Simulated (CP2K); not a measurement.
# CH3BOSe (SMILES BC(O)=[Se]): PM6

What is the vertical ionisation energy of CH3BOSe at PM6? 

The calculation is run with CP2K 2026.2.

2 further runs of the same task are left out: 2 set aside as unsound or not needed.

### 1 The system as given

The species is CH3BOSe (7 atoms), meant as a singlet with charge 0. SMILES: `BC(O)=[Se]`. Geometry: a GFN2-xTB relaxation, a rough one for these elements and not checked as a minimum. This is one conformer, not always the lowest.

Bond lengths: B1–C2 1.542 Å, C2–O3 1.344 Å, C2–Se4 1.793 Å, B1–H5 1.163 Å, B1–H6 1.172 Å, O3–H7 0.967 Å. Angles: B1–C2–O3 121.7°, B1–C2–Se4 123.4°, O3–C2–Se4 114.9°, C2–B1–H5 119.4°, C2–B1–H6 119.0°, C2–O3–H7 111.9°, H5–B1–H6 121.6°.

### 2 Energy and forces at PM6

Input file calc.inp:

```
&GLOBAL
 PROJECT calc
 RUN_TYPE ENERGY_FORCE
 PRINT_LEVEL MEDIUM
&END GLOBAL

&FORCE_EVAL
 METHOD QUICKSTEP
 &DFT
  &QS
   METHOD PM6
   EPS_DEFAULT 1.0E-10
   &SE
    &COULOMB
     CUTOFF [angstrom] 50
     RC_RANGE [angstrom] 0
    &END COULOMB
    &EXCHANGE
     CUTOFF [angstrom] 50
     RC_RANGE [angstrom] 0
    &END EXCHANGE
   &END SE
  &END QS
  &POISSON
   PERIODIC NONE
   POISSON_SOLVER ANALYTIC
  &END POISSON
  &SCF
   SCF_GUESS ATOMIC
   EPS_SCF 1.0E-07
   MAX_SCF 80
   ADDED_MOS 4
   &DIAGONALIZATION
    ALGORITHM STANDARD
   &END DIAGONALIZATION
   &MIXING
    METHOD DIRECT_P_MIXING
    ALPHA 0.4
   &END MIXING
  &END SCF
  &PRINT
   &MOMENTS
    PERIODIC F
    REFERENCE COM
    MAX_MOMENT 1
   &END MOMENTS
   &MO ON
    ENERGIES T
    OCCUPATION_NUMBERS T
    NDIGITS 6
    &EACH
     QS_SCF 0
    &END EACH
    ADD_LAST NUMERIC
   &END MO
   &HIRSHFELD OFF
   &END HIRSHFELD
  &END PRINT
 &END DFT
 &SUBSYS
  &CELL
   ABC 19.1 19.2 17.3
   PERIODIC NONE
  &END CELL
  &COORD
   B     -0.268720     0.968100    -0.025430
   C     -0.176150    -0.568710    -0.113970
   O      0.930500    -1.232820     0.259280
   Se    -1.511360    -1.605080    -0.711750
   H     -1.247260     1.501230    -0.359430
   H      0.651520     1.570910     0.377560
   H      1.621470    -0.633620     0.573740
  &END COORD
  &TOPOLOGY
   &CENTER_COORDINATES
   &END CENTER_COORDINATES
  &END TOPOLOGY
 &END SUBSYS
 &PRINT
  &FORCES ON
  &END FORCES
 &END PRINT
&END FORCE_EVAL
```

The run is started by

```bash
$ OMP_NUM_THREADS=1 cp2k.psmp -i calc.inp > calc.out 2>&1
```

Log:

```text
CP2K| version string:                                       CP2K version 2026.2
 CP2K| Input file name                                                  calc.inp

 GLOBAL| Basis set file name                                           BASIS_SET
 GLOBAL| Potential file name                                           POTENTIAL
 GLOBAL| Coordinate file name                                      __STD_INPUT__
 GLOBAL| Method name                                                        CP2K
 GLOBAL| Project name                                                       calc
 GLOBAL| Run type                                                   ENERGY_FORCE
 GLOBAL| FFT library                                                       FFTW3
 GLOBAL| Diagonalization library                                       ScaLAPACK
 GLOBAL| Global print level                                               MEDIUM
 GLOBAL| Total number of message passing processes                             1
 GLOBAL| Number of threads for this process                                    1
 GLOBAL| CPU model name                                                  UNKNOWN

 CELL| Volume [angstrom^3]:                                          6344.256000
 CELL| Vector a [angstrom]:      19.100     0.000     0.000   |a| =    19.100000
 CELL| Vector b [angstrom]:       0.000    19.200     0.000   |b| =    19.200000
 CELL| Vector c [angstrom]:       0.000     0.000    17.300   |c| =    17.300000
 CELL| Angle (b,c), alpha [degree]:                                    90.000000
 CELL| Angle (a,c), beta  [degree]:                                    90.000000
 CELL| Angle (a,b), gamma [degree]:                                    90.000000
 CELL| Numerically orthorhombic:                                             YES
 CELL| Periodicity                                                          NONE

 GENERATE|  Preliminary Number of Bonds generated:                             0
 GENERATE|  Achieved consistency in connectivity generation.

                                   2008 - 2015

 SEMIEMPIRICAL|                             Coulomb Integral cutoff/taper values
 SEMIEMPIRICAL| Cutoff [a.u.]                                             94.486
 SEMIEMPIRICAL| Taper  [a.u.]                                             94.486
 SEMIEMPIRICAL| Range  [a.u.]                                              0.000

 SEMIEMPIRICAL|                            Exchange Integral cutoff/taper values
 SEMIEMPIRICAL| Cutoff [a.u.]                                             94.486
 SEMIEMPIRICAL| Taper  [a.u.]                                             94.486
 SEMIEMPIRICAL| Range  [a.u.]                                              0.000

 ATOMIC KIND INFORMATION

  1. Atomic kind: B                                     Number of atoms:       1

     Orbital Basis Set                                              Boron_STO-6G

       Number of orbital shell sets:                                           2
       Number of orbital shells:                                               2
       Number of primitive Cartesian functions:                               12
       Number of Cartesian basis functions:                                    4
       Number of spherical basis functions:                                    4
       Norm type:                                                              2

     AE Potential information for                                          Boron
       Gaussian exponent of the core charge distribution:               2.974420
       Electronic configuration (s p d ...):                       2   1   0   0

  2. Atomic kind: C                                     Number of atoms:       1

     Orbital Basis Set                                             Carbon_STO-6G

       Number of orbital shell sets:                                           2
       Number of orbital shells:                                               2
       Number of primitive Cartesian functions:                               12
       Number of Cartesian basis functions:                                    4
       Number of spherical basis functions:                                    4
       Norm type:                                                              2

     AE Potential information for                                         Carbon
       Gaussian exponent of the core charge distribution:               3.373250
       Electronic configuration (s p d ...):                       2   2   0   0

  3. Atomic kind: O                                     Number of atoms:       1

     Orbital Basis Set                                             Oxygen_STO-6G

       Number of orbital shell sets:                                           2
       Number of orbital shells:                                               2
       Number of primitive Cartesian functions:                               12
       Number of Cartesian basis functions:                                    4
       Number of spherical basis functions:                                    4
       Norm type:                                                              2

     AE Potential information for                                         Oxygen
       Gaussian exponent of the core charge distribution:               3.753049
       Electronic configuration (s p d ...):                       2   4   0   0

  4. Atomic kind: Se                                    Number of atoms:       1

     Orbital Basis Set                                           Selenium_STO-6G

       Number of orbital shell sets:                                           2
       Number of orbital shells:                                               2
       Number of primitive Cartesian functions:                               12
       Number of Cartesian basis functions:                                    4
       Number of spherical basis functions:                                    4
       Norm type:                                                              2

     AE Potential information for                                       Selenium
       Gaussian exponent of the core charge distribution:               1.486326
       Electronic configuration (s p d ...):                       2   4   0   0

  5. Atomic kind: H                                     Number of atoms:       3

     Orbital Basis Set                                           Hydrogen_STO-6G

       Number of orbital shell sets:                                           1
       Number of orbital shells:                                               1
       Number of primitive Cartesian functions:                                6
       Number of Cartesian basis functions:                                    1
       Number of spherical basis functions:                                    1
       Norm type:                                                              2

     AE Potential information for                                       Hydrogen
       Gaussian exponent of the core charge distribution:              12.500000
       Electronic configuration (s p d ...):                       1   0   0   0

 MOLECULE KIND INFORMATION

 All atoms are their own molecule, skipping detailed information

 TOTAL NUMBERS AND MAXIMUM NUMBERS

  Total number of            - Atomic kinds:                                   5
                             - Atoms:                                          7
                             - Shell sets:                                    11
                             - Shells:                                        11
                             - Primitive Cartesian functions:                 66
                             - Cartesian basis functions:                     19
                             - Spherical basis functions:                     19

  Maximum angular momentum of the orbital basis functions:                     1

 MODULE QUICKSTEP: ATOMIC COORDINATES IN ANGSTROM

   Atom Kind Element         X             Y             Z       Z(eff)     Mass
      1    1 B     5      9.226225     10.585185      8.693575   3.0000  10.8110
      2    2 C     6      9.318795      9.048375      8.605035   4.0000  12.0107
      3    3 O     8     10.425445      8.384265      8.978285   6.0000  15.9994
      4    4 Se   34      7.983585      8.012005      8.007255   6.0000  78.9600
      5    5 H     1      8.247685     11.118315      8.359575   1.0000   1.0079
      6    5 H     1     10.146465     11.187995      9.096565   1.0000   1.0079
      7    5 H     1     11.116415      8.983465      9.292745   1.0000   1.0079

 SCF PARAMETERS         Density guess:                                    ATOMIC
                        --------------------------------------------------------
                        max_scf:                                              80
                        max_scf_history:                                       0
                        max_diis:                                              4
                        --------------------------------------------------------
                        eps_scf:                                        1.00E-07
                        eps_scf_history:                                0.00E+00
                        eps_diis:                                       1.00E-01
                        eps_eigval:                                     1.00E-05
                        --------------------------------------------------------
                        level_shift [a.u.]:                             0.000000
                        added MOs                                         4    0
                        --------------------------------------------------------
                        Mixing method:                           DIRECT_P_MIXING
                        --------------------------------------------------------
                        No outer SCF

 PW_GRID| Information for grid number                                          1
 PW_GRID| Cutoff [a.u.]                                                      1.0
 PW_GRID| spherical cutoff:                                                   NO
 PW_GRID|   Bounds   1             -9       8                Points:          18
 PW_GRID|   Bounds   2             -9       8                Points:          18
 PW_GRID|   Bounds   3             -7       7                Points:          15
 PW_GRID| Volume element (a.u.^3)   8.809         Volume (a.u.^3)     42813.1622
 PW_GRID| Grid span                                                    FULLSPACE

 POISSON| Solver                                                        ANALYTIC
 POISSON| Periodicity                                                       NONE

 Extrapolation method: initial_guess

 Number of electrons:                                                         22
 Number of occupied orbitals:                                                 11
 Number of molecular orbitals:                                                15

 Number of orbital functions:                                                 19
 Number of independent orbital functions:                                     19

 SCF WAVEFUNCTION OPTIMIZATION

  Step     Update method      Time    Convergence         Total energy    Change
  ------------------------------------------------------------------------------
     1 P_Mix/Diag. 0.40E+00    0.0     0.74012120       -19.3725919175 -1.94E+01
     2 P_Mix/Diag. 0.40E+00    0.0     0.40125099       -20.8805693921 -1.51E+00
     3 P_Mix/Diag. 0.40E+00    0.0     0.24423131       -21.9665062673 -1.09E+00
     4 P_Mix/Diag. 0.40E+00    0.0     0.14836710       -22.6870509058 -7.21E-01
     5 P_Mix/Diag. 0.40E+00    0.0     0.09127902       -23.1456610613 -4.59E-01
     6 DIIS/Diag.  0.83E-02    0.0     0.09321157       -23.4309833646 -2.85E-01
     7 DIIS/Diag.  0.34E-02    0.0     0.00685608       -23.8768445102 -4.46E-01
     8 DIIS/Diag.  0.13E-02    0.0     0.03072624       -23.8768659105 -2.14E-05
     9 DIIS/Diag.  0.95E-02    0.0     0.02717379       -23.8763786579  4.87E-04
    10 DIIS/Diag.  0.98E-03    0.0     0.00313615       -23.8768808272 -5.02E-04
    11 DIIS/Diag.  0.47E-04    0.0     0.00025958       -23.8768882158 -7.39E-06
    12 DIIS/Diag.  0.26E-04    0.0     0.00020597       -23.8768882674 -5.16E-08
    13 DIIS/Diag.  0.83E-05    0.0     0.00004168       -23.8768882844 -1.70E-08
    14 DIIS/Diag.  0.37E-05    0.0     0.00000979       -23.8768882850 -5.51E-10
    15 DIIS/Diag.  0.13E-05    0.0     0.00000419       -23.8768882851 -1.13E-10
    16 DIIS/Diag.  0.37E-06    0.0     0.00000098       -23.8768882851 -1.49E-11
    17 DIIS/Diag.  0.19E-06    0.0     0.00000065       -23.8768882851 -1.93E-12
    18 DIIS/Diag.  0.14E-06    0.0     0.00000012       -23.8768882851 -4.12E-13
    19 DIIS/Diag.  0.12E-06    0.0     0.00000046       -23.8768882851 -1.14E-13
    20 DIIS/Diag.  0.55E-07    0.0     0.00000026       -23.8768882851 -1.60E-13
    21 DIIS/Diag.  0.72E-07    0.0     0.00000016       -23.8768882851  4.26E-14
    22 DIIS/Diag.  0.57E-07    0.0     0.00000007       -23.8768882851 -5.68E-14

  *** SCF run converged in    22 steps ***

  Core-core repulsion energy [eV]:                           1082.02083516756147
  Core Hamiltonian energy [eV]:                             -1022.79271402494874
  Two-electron integral energy [eV]:                        -1417.90258713790308
  Electronic energy [eV]:                                   -1731.74400759390028

  Total energy [eV]:                                         -649.72317242633892

  Atomic reference energy [eV]:                               649.89118445901727
  Heat of formation [kcal/mol]:                                 3.87444982288690

 MO| EIGENVALUES AND OCCUPATION NUMBERS
 MO|
 MO|  Index      Eigenvalue [a.u.]        Eigenvalue [eV]             Occupation
 MO|      1              -1.185120             -32.248750               2.000000
 MO|      2              -0.922447             -25.101065               2.000000
 MO|      3              -0.790745             -21.517275               2.000000
 MO|      4              -0.745245             -20.279139               2.000000
 MO|      5              -0.594945             -16.189268               2.000000
 MO|      6              -0.578865             -15.751723               2.000000
 MO|      7              -0.546249             -14.864200               2.000000
 MO|      8              -0.454393             -12.364663               2.000000
 MO|      9              -0.441083             -12.002479               2.000000
 MO|     10              -0.344641              -9.378172               2.000000
 MO|     11              -0.312145              -8.493892               2.000000
 MO|     12              -0.086842              -2.363097               0.000000
 MO|     13              -0.000684              -0.018600               0.000000
 MO|     14               0.016205               0.440956               0.000000
 MO|     15               0.056909               1.548571               0.000000
 MO| Sum:                                                              22.000000
 MO| E(Fermi):           -0.312145 a.u.         -8.493892 eV
 MO| Band gap:            0.225303 a.u.          6.130795 eV

 POPULATION ANALYSIS

  # Atom   Element   Kind        Atomic population                    Net charge
       1      B         1                 2.978619                      0.021381
       2      C         2                 3.941284                      0.058716
       3      O         3                 6.359744                     -0.359744
       4      Se        4                 6.118030                     -0.118030
       5      H         5                 0.931689                      0.068311
       6      H         5                 0.973295                      0.026705
       7      H         5                 0.697339                      0.302661
 # Total charge                          22.000000                      0.000000

 SE_DIPOLE| Dipole type                                             non-periodic
 SE_DIPOLE| Moment [a.u.]          -0.83003847      -1.02355989      -0.40236815
 SE_DIPOLE| Moment [Debye]         -2.10974714      -2.60162950      -1.02271773
 SE_DIPOLE| Derivative [a.u.]       0.00000000       0.00000000       0.00000000

 ENERGY| Total FORCE_EVAL ( QS ) energy [hartree]            -23.876888285113655

 FORCES| Atomic forces [hartree/bohr]
 FORCES|   Atom     x               y               z               |f|
 FORCES|      1 -8.51842568E-04 -2.57179771E-04 -3.88580250E-04   9.70964369E-04
 FORCES|      2 -1.63455448E-02 -3.59006997E-02 -9.14004880E-03   4.04916975E-02
 FORCES|      3 -1.29205550E-02 -1.86923415E-04 -5.01184991E-03   1.38598096E-02
 FORCES|      4  1.72974411E-02  2.09501603E-02  8.33912910E-03   2.84192147E-02
 FORCES|      5 -1.04445202E-02  5.50419587E-03 -3.57060860E-03   1.23342377E-02
 FORCES|      6  6.62096350E-03  3.00666291E-03  2.80383834E-03   7.79350299E-03
 FORCES|      7  1.66440580E-02  6.88378381E-03  6.96812012E-03   1.93123236E-02
 FORCES| Sum    -9.99200722E-16  2.77555756E-17  1.52655666E-16
 FORCES| Total atomic force                                       1.01117566E-15

 MEMORY| Estimated peak process memory [MiB]                                 138

 -------------------------------------------------------------------------------
 ----                             MULTIGRID INFO                            ----
 -------------------------------------------------------------------------------
 total grid count     :          2970              cutoff [a.u.]            1.00

 -------------------------------------------------------------------------------
 -                                                                             -
 -                                T I M I N G                                  -
 -                                                                             -
 -------------------------------------------------------------------------------
 SUBROUTINE                       CALLS  ASD         SELF TIME        TOTAL TIME
                                MAXIMUM       AVERAGE  MAXIMUM  AVERAGE  MAXIMUM
 CP2K                                 1  1.0    0.003    0.003    0.039    0.039
 qs_forces                            1  2.0    0.000    0.000    0.031    0.031
 qs_energies                          1  3.0    0.000    0.000    0.030    0.030
 scf_env_do_scf                       1  4.0    0.000    0.000    0.028    0.028
 scf_env_do_scf_inner_loop           22  5.0    0.001    0.001    0.028    0.028
 qs_scf_new_mos                      22  6.0    0.000    0.000    0.020    0.020
 calculate_dm_sparse                 22  7.0    0.000    0.000    0.012    0.012
 cp_dbcsr_plus_fm_fm_t               22  8.0    0.000    0.000    0.012    0.012
 dbcsr_multiply_generic              22  9.0    0.001    0.001    0.009    0.009
 rebuild_ks_matrix                   23  6.9    0.000    0.000    0.006    0.006
 build_se_fock_matrix                23  7.9    0.000    0.000    0.006    0.006
 qs_ks_update_qs_env                 22  6.0    0.000    0.000    0.006    0.006
 make_m2s                            44 10.0    0.000    0.000    0.005    0.005
 build_fock_matrix_coulomb           23  8.9    0.001    0.001    0.005    0.005
 qs_init_subsys                       1  2.0    0.001    0.001    0.004    0.004
 -------------------------------------------------------------------------------

 -------------------------------------------------------------------------------
```

It took 0.28 s on 1 thread of Arm Neoverse V1, shared host.

[end of part 1 of 2]
